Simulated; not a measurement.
Working through a comparison of dispersion corrections of C₄H₉SSi (charge -1), SMILES C=CCCS[SiH2-]

Program: the DFT code, driven from Python.

Run as a notebook:

**Cell 1**
```python
import warnings

import dft as az
```

**Cell 2**
```python
BASIS = "def2-SVP"
CHARGE = -1
```

**Cell 3**
```python
warnings.simplefilter("ignore", az.DeckWarning)

geometry_ang = [
    ("C", (-2.6771, 0.6785, -0.584)),
    ("C", (-1.5877, 0.6516, 0.1944)),
    ("C", (-0.8976, -0.6083, 0.6448)),
    ("C", (0.5371, -0.745, 0.1205)),
    ("S", (1.6825, 0.4374, 0.9076)),
    ("Si", (3.5585, 0.0287, -0.0577)),
    ("H", (-3.1409, -0.2304, -0.9534)),
    ("H", (-3.1304, 1.6237, -0.8673)),
    ("H", (-1.1672, 1.5933, 0.5442)),
    ("H", (-1.4677, -1.48, 0.2983)),
    ("H", (-0.9115, -0.6521, 1.7408)),
    ("H", (0.8945, -1.7586, 0.334)),
    ("H", (0.5558, -0.6039, -0.9663)),
    ("H", (3.2957, -0.1254, -1.5099)),
    ("H", (4.4559, 1.1905, 0.154)),
]
molecule = az.Crystal.molecule()
for symbol, xyz in geometry_ang:
    molecule = molecule.atom(symbol, xyz)
```

**Cell 4**
```python
setup = molecule.calculation().basis(gaussian=BASIS).charge(CHARGE)
for name in ["revpbe", "blyp"]:
    for correction in ("d3bj", "d4"):
        report = setup.functional(name, dispersion=correction).run(threads=1, backend="cpu").report
        print(f"{name:8s} {correction:5s} total {report['free_energy_ev']:.5f} eV, of which dispersion {1000 * report['dispersion']['energy']['ev']:.2f} meV")
```
Output:
```text
revpbe   d3bj  total -22994.01555 eV, of which dispersion -963.02 meV
revpbe   d4    total -22994.34230 eV, of which dispersion -1289.77 meV
blyp     d3bj  total -22995.67903 eV, of which dispersion -834.44 meV
blyp     d4    total -22995.76350 eV, of which dispersion -918.91 meV
```

What to keep in mind:
- The settings weren't tested for convergence.
- The geometry is a force-field or estimated start, not a minimum of this method, and the basis set is short of its limit. D4 holds the three-body term, and d3bj doesn't.
- Anions want diffuse functions, which this basis lacks.
- Timing: 28 s on 1 thread of Arm Neoverse V1, with other jobs on the host, peak memory 0.24 GiB.
